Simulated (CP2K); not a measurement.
**CH5ClSSn (SMILES C[S][SnH2][Cl]) at MNDO**

What is the energy difference between two shapes of CH5ClSSn at MNDO? 

Program for the calculation: CP2K 2026.2.

4 further runs of the same task are left out: 4 set aside as unsound or not needed.

## Step 1: The system as given

The species is CH5ClSSn (9 atoms), meant as a singlet with charge 0. SMILES: `C[S][SnH2][Cl]`. Geometry: a GFN2-xTB relaxation, a rough one for these elements and not checked as a minimum. This is one conformer, not always the lowest.

Bond lengths: C1–S2 1.819 Å, S2–Sn3 2.415 Å, Sn3–Cl4 2.311 Å, C1–H5 1.085 Å, C1–H6 1.084 Å, C1–H7 1.085 Å, Sn3–H8 1.714 Å, Sn3–H9 1.727 Å. Some angles: C1–S2–Sn3 103.0°, S2–Sn3–Cl4 106.4°, S2–C1–H5 110.3°, S2–C1–H6 110.1°, S2–C1–H7 105.4°, S2–Sn3–H8 110.7°, S2–Sn3–H9 116.1°, Cl4–Sn3–H8 109.6°, Cl4–Sn3–H9 106.3°, H5–C1–H6 111.0°.

## Step 2: Energy and gradient at MNDO

Input file gas.inp:

```
&GLOBAL
    PROJECT_NAME gas
    RUN_TYPE ENERGY_FORCE
    PRINT_LEVEL MEDIUM
&END

&FORCE_EVAL
    METHOD Quickstep
    &DFT
        CHARGE 0
        MULTIPLICITY 1
        &QS
            METHOD MNDO
            EPS_DEFAULT 1.0E-10
            &SE
                &COULOMB
                    CUTOFF [angstrom] 50
                    RC_RANGE [angstrom] 0
                &END
                &EXCHANGE
                    CUTOFF [angstrom] 50
                    RC_RANGE [angstrom] 0
                &END
            &END
        &END
        # isolated system
        &POISSON
            PERIODIC NONE
            POISSON_SOLVER ANALYTIC
        &END
        # self-consistent field
        &SCF
            SCF_GUESS ATOMIC
            EPS_SCF 1.0E-07
            MAX_SCF 40
            &OT ON
                MINIMIZER DIIS
                PRECONDITIONER FULL_SINGLE_INVERSE
            &END
            &OUTER_SCF
                EPS_SCF 1.0E-07
                MAX_SCF 5
            &END
        &END
        &PRINT
            &MOMENTS
                PERIODIC F
                REFERENCE COM
                MAX_MOMENT 1
            &END
            &MO_CUBES
                NLUMO 3
                NHOMO -1
                WRITE_CUBE F
            &END
            &HIRSHFELD OFF
            &END
        &END
    &END
    &SUBSYS
        &CELL
            ABC [angstrom] 18.8 20.6 20.2
            PERIODIC NONE
        &END
        &COORD
            UNIT bohr
            C     -0.1512537     2.6215226    -1.8461490
            S      2.4686815     1.1661689    -0.1644818
            Sn     0.4943524    -2.3523500     1.9688679
            Cl    -2.6182155    -3.8275080    -0.7144110
            H     -1.2291724     1.1968958    -2.8513133
            H     -1.3410063     3.6557319    -0.5373058
            H      0.7099890     3.9162873    -3.1822799
            H      2.6502464    -4.7040197     2.5297953
            H     -0.9836402    -1.6727289     4.7972776
        &END
        &TOPOLOGY
            &CENTER_COORDINATES
            &END
        &END
    &END
    &PRINT
        &FORCES ON
        &END
    &END
&END
```

Launch:

```
$ OMP_NUM_THREADS=1 cp2k.psmp -i gas.inp -o gas.out
```

The program printed (excerpt; [...] marks lines left out):

```text
CP2K| version string:                                       CP2K version 2026.2
[...]
 GLOBAL| Method name                                                        CP2K
[...]
 GLOBAL| Run type                                                   ENERGY_FORCE
[...]
                             - Atoms:                                          9
[...]
                             - Spherical basis functions:                     21
[...]
 Number of electrons:                                                         26
[...]
     1 OT DIIS     0.80E-01    0.0     0.33270741       -28.2418637986 -2.82E+01
[...]
    27 OT DIIS     0.80E-01    0.0     0.00000009       -32.2549526788 -1.28E-12
  *** SCF run converged in    27 steps ***
  Core-core repulsion energy [eV]:                           1347.07725915245510
  Core Hamiltonian energy [eV]:                             -1409.23641322303865
  Two-electron integral energy [eV]:                        -1631.08548909219621
  Electronic energy [eV]:                                   -2224.77915776913687
  Total energy [eV]:                                         -877.70189861668166
  Atomic reference energy [eV]:                               877.46080774038671
  Heat of formation [kcal/mol]:                                -5.55968812512645
[...]
 SE_DIPOLE| Moment [Debye]         -0.50849267      -1.21085486      -1.14847412
 SE_DIPOLE| Derivative [a.u.]       0.00000000       0.00000000       0.00000000
 *** WARNING in qs_scf_post_se.F:140 :: Printing of MO cube files not ***
 *** implemented for Semi-Empirical method.                           ***
 ENERGY| Total FORCE_EVAL ( QS ) energy [hartree]            -32.254952678756190
 FORCES| Atomic forces [hartree/bohr]
 FORCES|   Atom     x               y               z               |f|
 FORCES|      1  4.88676674E-02 -2.35416098E-02  2.77011980E-02   6.09065898E-02
 FORCES|      2 -5.58663370E-02 -6.52602651E-03 -7.18287772E-03   5.67030014E-02
 FORCES|      3  2.39546811E-02  5.44471029E-03  2.54513904E-02   3.53729401E-02
 FORCES|      4  1.79138256E-03 -1.63270430E-03  2.51368010E-03   3.49189955E-03
 FORCES|      5 -7.61368707E-03 -8.03071338E-03 -7.20548792E-03   1.32052885E-02
 FORCES|      6 -8.52390912E-03  6.61669471E-03  9.57818130E-03   1.44284175E-02
 FORCES|      7  6.19214809E-03  1.00213075E-02 -1.00158982E-02   1.54624551E-02
 FORCES|      8 -2.25362817E-02  2.24540869E-02 -9.03624105E-03   3.30714932E-02
 FORCES|      9  1.37343358E-02 -4.80574543E-03 -3.18039449E-02   3.49745347E-02
 FORCES| Sum     3.74700271E-16  1.24900090E-16 -3.60822483E-16
 FORCES| Total atomic force                                       5.34970270E-16
[...]
```

It took 2 s on 1 thread of AMD EPYC 7R43 (Zen 3), shared host; peak memory 0.18 GiB.

## Step 3: The distorted shape at the same level

Input file calc.inp:

```
&GLOBAL
  PROJECT calc
  RUN_TYPE ENERGY_FORCE
  PRINT_LEVEL MEDIUM
&END GLOBAL

&FORCE_EVAL
  METHOD QUICKSTEP
  &DFT
    CHARGE 0
    MULTIPLICITY 1
    &QS
      METHOD MNDO
      EPS_DEFAULT 1.0E-10
      &SE
        &COULOMB
          CUTOFF [angstrom] 50
          RC_RANGE [angstrom] 0
        &END COULOMB
        &EXCHANGE
          CUTOFF [angstrom] 50
          RC_RANGE [angstrom] 0
        &END EXCHANGE
      &END SE
    &END QS
    &POISSON
      PERIODIC NONE
      POISSON_SOLVER ANALYTIC
    &END POISSON
    &SCF
      SCF_GUESS ATOMIC
      EPS_SCF 1.0E-07
      MAX_SCF 40
      &OT ON
        MINIMIZER DIIS
        PRECONDITIONER FULL_SINGLE_INVERSE
      &END OT
      &OUTER_SCF
        EPS_SCF 1.0E-07
        MAX_SCF 5
      &END OUTER_SCF
    &END SCF
    ! extra output
    &PRINT
      &MOMENTS
        PERIODIC F
        REFERENCE COM
        MAX_MOMENT 1
      &END MOMENTS
      &MO_CUBES
        NLUMO 3
        NHOMO -1
        WRITE_CUBE F
      &END MO_CUBES
      &HIRSHFELD OFF
      &END HIRSHFELD
    &END PRINT
  &END DFT
  ! structure
  &SUBSYS
    &CELL
      ABC [angstrom] 18.9 20.6 20.2
      PERIODIC NONE
    &END CELL
    &COORD
      UNIT bohr
      C     -0.3343209     2.5320762    -2.0516397
      S      2.5397201     1.2251057    -0.3196377
      Sn     0.6156217    -2.3771810     1.8997247
      Cl    -2.6180870    -3.9907104    -0.7469502
      H     -1.0019574     1.1899322    -3.0541243
      H     -1.2731841     3.5123338    -0.6033215
      H      0.9841391     4.0521189    -3.1043589
      H      2.8238461    -4.6233756     2.6993623
      H     -0.9569970    -1.5655209     4.7958055
    &END COORD
    &TOPOLOGY
      &CENTER_COORDINATES
      &END CENTER_COORDINATES
    &END TOPOLOGY
  &END SUBSYS
  ! extra output
  &PRINT
    &FORCES ON
    &END FORCES
  &END PRINT
&END FORCE_EVAL
```

Launch:

```
$ OMP_NUM_THREADS=1 cp2k.psmp -i calc.inp -o calc.out
```

The program printed (excerpt; [...] marks lines left out):

```text
CP2K| version string:                                       CP2K version 2026.2
[...]
 GLOBAL| Method name                                                        CP2K
[...]
 GLOBAL| Run type                                                   ENERGY_FORCE
[...]
                             - Atoms:                                          9
[...]
                             - Spherical basis functions:                     21
[...]
 Number of electrons:                                                         26
[...]
     1 OT DIIS     0.80E-01    0.0     0.33602430       -28.2565039485 -2.83E+01
[...]
    26 OT DIIS     0.80E-01    0.0     0.00000010       -32.2005996777 -2.12E-12
  *** SCF run converged in    26 steps ***
  Core-core repulsion energy [eV]:                           1329.05794058107176
  Core Hamiltonian energy [eV]:                             -1410.00187020575618
  Two-electron integral energy [eV]:                        -1590.55789723552220
  Electronic energy [eV]:                                   -2205.28081882351762
  Total energy [eV]:                                         -876.22287824244563
  Atomic reference energy [eV]:                               877.46080774038671
  Heat of formation [kcal/mol]:                                28.54733466158907
[...]
 ENERGY| Total FORCE_EVAL ( QS ) energy [hartree]            -32.200599677746652
 FORCES| Atomic forces [hartree/bohr]
 FORCES|   Atom     x               y               z               |f|
 FORCES|      1  1.92141544E-01  9.91865317E-02  6.97533452E-02   2.27204468E-01
 FORCES|      2 -7.23206149E-02 -2.10945746E-02 -5.89804778E-03   7.55648025E-02
 FORCES|      3  1.02977299E-02  1.31982413E-02  2.78287663E-02   3.24757918E-02
 FORCES|      4  1.64037176E-02  5.01843275E-03  1.26610266E-02   2.13206054E-02
 FORCES|      5 -6.25438679E-02 -9.05958408E-02 -7.80324657E-02   1.34938532E-01
 FORCES|      6 -3.52345702E-02  1.49481461E-02  1.95097069E-02   4.29598728E-02
 FORCES|      7 -4.36871807E-02 -3.17085163E-02  1.04383801E-02   5.49814473E-02
 FORCES|      8 -2.47405241E-02  2.06633118E-02 -1.35981602E-02   3.49853677E-02
 FORCES|      9  1.96837660E-02 -9.61573184E-03 -4.26625514E-02   4.79583802E-02
 FORCES| Sum    -8.32667268E-17  2.04697370E-16 -7.21644966E-16
 FORCES| Total atomic force                                       7.54722345E-16
[...]
```

Run time: 2 s. Hardware: 1 thread of AMD EPYC 7R43 (Zen 3), shared host; peak memory 0.18 GiB.

## Step 4: What came out

Level: MNDO.

```
                                                  quantity          value
                                 first shape: total energy   -32.25495 Eh
                                first shape: dipole moment         1.74 D
    first shape: heat of formation at this unrelaxed shape  -5.6 kcal/mol
                     first shape: largest force on an atom     3.132 eV/Å
                             distorted shape: total energy   -32.20060 Eh
                            distorted shape: dipole moment         1.85 D
distorted shape: heat of formation at this unrelaxed shape  28.5 kcal/mol
                 distorted shape: largest force on an atom    11.683 eV/Å
                    energy change with the atoms displaced       1.479 eV
```

What this shows: With the atoms displaced the energy rises by 1.48 eV (34 kcal/mol). The first shape isn't relaxed at this level, so the change isn't measured from a minimum. The largest force (first shape) is 3.13 eV/Å: the shape isn't a stationary point for this species at this level.
